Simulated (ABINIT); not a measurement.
# CuCl3 (Pm-3m) in ABINIT: single point with LDA

Aim: the single point of CuCl3 with LDA.

Program: ABINIT 10.8.3 (patched build). These are calculated values, not measurements. Logs are shortened: lines on timing, memory, paths and dates and some standing lists are left out, and cuts for length are marked. The log counts tension as positive stress, the text compression.

**1. Starting point**

Symmetry: Pm-3m, No. 221, cubic system. Conventional cell: a = 4.731 Å, b = 4.731 Å, c = 4.731 Å, α = 90.00°, β = 90.00°, γ = 90.00°. Cu (site symmetry m-3m) is surrounded by 6 Cl at 2.37 Å. Around Cl (site symmetry 4/mmm) lie 2 Cu at 2.37 Å.

The cell comes from a database or a generator and needn't be the stable form of this composition.

**2. Single point, LDA**

Contents of run.abi:

```
# Pseudopotentials
pp_dirpath "./"
pseudos "Cu.upf, Cl.upf"

# Structure
acell 4.73112673 4.73112673 4.73112673 Angstrom
rprim
     1.0000000000     0.0000000000     0.0000000000
     0.0000000000     1.0000000000     0.0000000000
     0.0000000000     0.0000000000     1.0000000000
ntypat 2
znucl 29 17
natom 4
typat 1 2 2 2
xred
     0.0000000000     0.0000000000     0.0000000000
     0.5000000000     0.0000000000     0.0000000000
     0.0000000000     0.0000000000     0.5000000000
     0.0000000000     0.5000000000     0.0000000000

# Plane-wave basis
ecut 46.0

# k points
kptopt 1
ngkpt 4 4 4
nshiftk 1
shiftk 0.0 0.0 0.0

# Exchange and correlation
ixc 7

# Bands and occupations
nband 24
occopt 3
tsmear 0.05 eV

# SCF cycle
nstep 100
tolvrs 1.0e-10

# Output
iomode 3
prtwf 0
prteig 0
prtebands 0
enunit 2
prtden 1
prtvha 1
prtvclmb 1
prtpot 1
prtelf 1
```

Potentials or basis: PseudoDojo NC SR LDA v0.4.1 standard.

Launch:

```sh
> abinit run.abi > log 2>&1
```

run.abo:

```text
.Version 10.8.3 of ABINIT
 Symmetries : space group Pm -3 m (#221); Bravais cP (primitive cubic)
================================================================================
 Values of the parameters that define the memory need of the present run
     intxc =       0    ionmov =       0      iscf =       7    lmnmax =       6
     lnmax =       6     mgfft =      60  mpssoang =       3    mqgrid =    3001
     natom =       4  nloc_mem =       1    nspden =       1   nspinor =       1
    nsppol =       1      nsym =      48    n1xccc =    2501    ntypat =       2
    occopt =       3   xclevel =       1
       mpw =       10667          nfft =      216000          nkpt =          10
================================================================================
================================================================================

--------------------------------------------------------------------------------
------------- Echo of variables that govern the present computation ------------
--------------------------------------------------------------------------------
 -outvars: echo values of preprocessed input variables --------
            acell      8.9405337867E+00  8.9405337867E+00  8.9405337867E+00 Bohr
              amu      6.35460000E+01  3.54527000E+01
             ecut      4.60000000E+01 Hartree
           enunit           2
              ixc           7
         kptrlatt        4    0    0      0    4    0      0    0    4
          kptrlen      3.57621351E+01
            natom           4
            nband          24
            ngfft          60      60      60
             nkpt          10
            nstep         100
             nsym          48
           ntypat           2
           occopt           3
        prtebands           0
           prteig           0
           prtelf           1
           prtpot           1
         prtvclmb           1
           prtvha           1
            prtwf           0
          spgroup         221
           tolvrs      1.00000000E-10
           tsmear      1.83746611E-03 Hartree
            typat      1  2  2  2
           xangst      0.0000000000E+00  0.0000000000E+00  0.0000000000E+00
                       2.3655633650E+00  0.0000000000E+00  0.0000000000E+00
                       0.0000000000E+00  0.0000000000E+00  2.3655633650E+00
                       0.0000000000E+00  2.3655633650E+00  0.0000000000E+00
            xcart      0.0000000000E+00  0.0000000000E+00  0.0000000000E+00
[... 156 lines left out ...]

 cartesian coordinates (angstrom) at end:
    1      0.00000000000000     0.00000000000000     0.00000000000000
    2      2.36556336500000     0.00000000000000     0.00000000000000
    3      0.00000000000000     0.00000000000000     2.36556336500000
    4      0.00000000000000     2.36556336500000     0.00000000000000

 cartesian forces (hartree/bohr) at end:
    1     -0.00000000000000    -0.00000000000000    -0.00000000000000
    2     -0.00000000000000    -0.00000000000000    -0.00000000000000
    3     -0.00000000000000    -0.00000000000000    -0.00000000000000
    4     -0.00000000000000    -0.00000000000000    -0.00000000000000
 frms,max,avg= 0.0000000E+00 0.0000000E+00   0.000E+00  0.000E+00  0.000E+00 h/b

 cartesian forces (eV/Angstrom) at end:
    1     -0.00000000000000    -0.00000000000000    -0.00000000000000
    2     -0.00000000000000    -0.00000000000000    -0.00000000000000
    3     -0.00000000000000    -0.00000000000000    -0.00000000000000
    4     -0.00000000000000    -0.00000000000000    -0.00000000000000
 frms,max,avg= 0.0000000E+00 0.0000000E+00   0.000E+00  0.000E+00  0.000E+00 e/A
 length scales=  8.940533786662  8.940533786662  8.940533786662 bohr
              =  4.731126730000  4.731126730000  4.731126730000 angstroms
 Fermi (or HOMO) energy (hartree) =  -0.02476   Average Vxc (hartree)=  -0.31592
 Eigenvalues (hartree) for nkpt=  10  k points:
 kpt#   1, nband= 24, wtk=  0.01563, kpt=  0.0000  0.0000  0.0000 (reduced coord)
  -4.12545   -2.57592   -2.57592   -2.57592   -0.55678   -0.51197   -0.51197   -0.16330
  -0.16330   -0.16330   -0.11074   -0.11074   -0.11074   -0.10660   -0.10660   -0.05430
  -0.05430   -0.05430   -0.04577   -0.04577   -0.04577    0.08030    0.20812    0.32587
      occupation numbers for kpt#   1
   2.00000    2.00000    2.00000    2.00000    2.00000    2.00000    2.00000    2.00000
   2.00000    2.00000    2.00000    2.00000    2.00000    2.00000    2.00000    2.00000
   2.00000    2.00000    1.99998    1.99998    1.99998    0.00000    0.00000    0.00000
 prteigrs : prtvol=0 or 1, do not print more k-points.

 Fermi (or HOMO) energy (eV) =  -0.67368   Average Vxc (eV)=  -8.59665
 Eigenvalues (   eV  ) for nkpt=  10  k points:
 kpt#   1, nband= 24, wtk=  0.01563, kpt=  0.0000  0.0000  0.0000 (reduced coord)
-112.25911  -70.09444  -70.09444  -70.09444  -15.15076  -13.93149  -13.93149   -4.44373
  -4.44373   -4.44373   -3.01327   -3.01327   -3.01327   -2.90078   -2.90078   -1.47765
  -1.47765   -1.47765   -1.24548   -1.24548   -1.24548    2.18514    5.66323    8.86725
 prteigrs : prtvol=0 or 1, do not print more k-points.

--- !EnergyTerms
iteration_state     : {dtset: 1, }
comment             : Components of total free energy in Hartree
kinetic             :  1.03385630855931E+02
hartree             :  1.16661928242803E+02
xc                  : -3.62211688066069E+01
Ewald energy        : -9.44665312775974E+01
psp_core            :  2.70978429610908E+00
local_psp           : -3.03850050369331E+02
non_local_psp       : -2.68927176019521E+01
internal            : -2.38673124660644E+02
'-kT*entropy'       : -1.88299102854131E-03
total_energy        : -2.38675007651673E+02
total_energy_eV     : -6.49467782047214E+03
band_energy         : -2.95519448861254E+01
...

 Cartesian components of stress tensor (hartree/bohr^3)
  sigma(1 1)=  1.66445089E-04  sigma(3 2)=  0.00000000E+00
  sigma(2 2)=  1.66445089E-04  sigma(3 1)=  0.00000000E+00
  sigma(3 3)=  1.66445089E-04  sigma(2 1)=  0.00000000E+00

-Cartesian components of stress tensor (GPa)         [Pressure= -4.8970E+00 GPa]
- sigma(1 1)=  4.89698358E+00  sigma(3 2)=  0.00000000E+00
- sigma(2 2)=  4.89698358E+00  sigma(3 1)=  0.00000000E+00
- sigma(3 3)=  4.89698358E+00  sigma(2 1)=  0.00000000E+00

== END DATASET(S) ==============================================================
================================================================================

 -outvars: echo values of variables after computation  --------
            acell      8.9405337867E+00  8.9405337867E+00  8.9405337867E+00 Bohr
           etotal     -2.3867500765E+02
            fcart     -0.0000000000E+00 -0.0000000000E+00 -0.0000000000E+00
                      -0.0000000000E+00 -0.0000000000E+00 -0.0000000000E+00
                      -0.0000000000E+00 -0.0000000000E+00 -0.0000000000E+00
                      -0.0000000000E+00 -0.0000000000E+00 -0.0000000000E+00
           strten      1.6644508896E-04  1.6644508896E-04  1.6644508896E-04
                       0.0000000000E+00  0.0000000000E+00  0.0000000000E+00
           xangst      0.0000000000E+00  0.0000000000E+00  0.0000000000E+00
                       2.3655633650E+00  0.0000000000E+00  0.0000000000E+00
                       0.0000000000E+00  0.0000000000E+00  2.3655633650E+00
                       0.0000000000E+00  2.3655633650E+00  0.0000000000E+00
             xred      0.0000000000E+00  0.0000000000E+00  0.0000000000E+00
                       5.0000000000E-01  0.0000000000E+00  0.0000000000E+00
                       0.0000000000E+00  0.0000000000E+00  5.0000000000E-01
                       0.0000000000E+00  5.0000000000E-01  0.0000000000E+00
 Calculation completed.
```

Wall time 100 s (1 thread of Intel Xeon 6975P-C (Granite Rapids), shared host); peak memory 0.13 GiB.

Results:

```
Free energy                                           : -6494.6778 eV
Pressure                                              : -4.9 GPa
Band gap on the k mesh                                : none (metal or under the smearing width)
Valence electrons inside the program's atomic spheres : Cu 17.20; Cl 4.96
```

Caveat: the run has no spin polarisation; semilocal functionals often make such compounds metallic where correlation or magnetic order opens a gap, which also shifts bond lengths. With open d or f shells a metallic result of LDA can be an artefact of self-interaction; +U or a hybrid may open a gap.
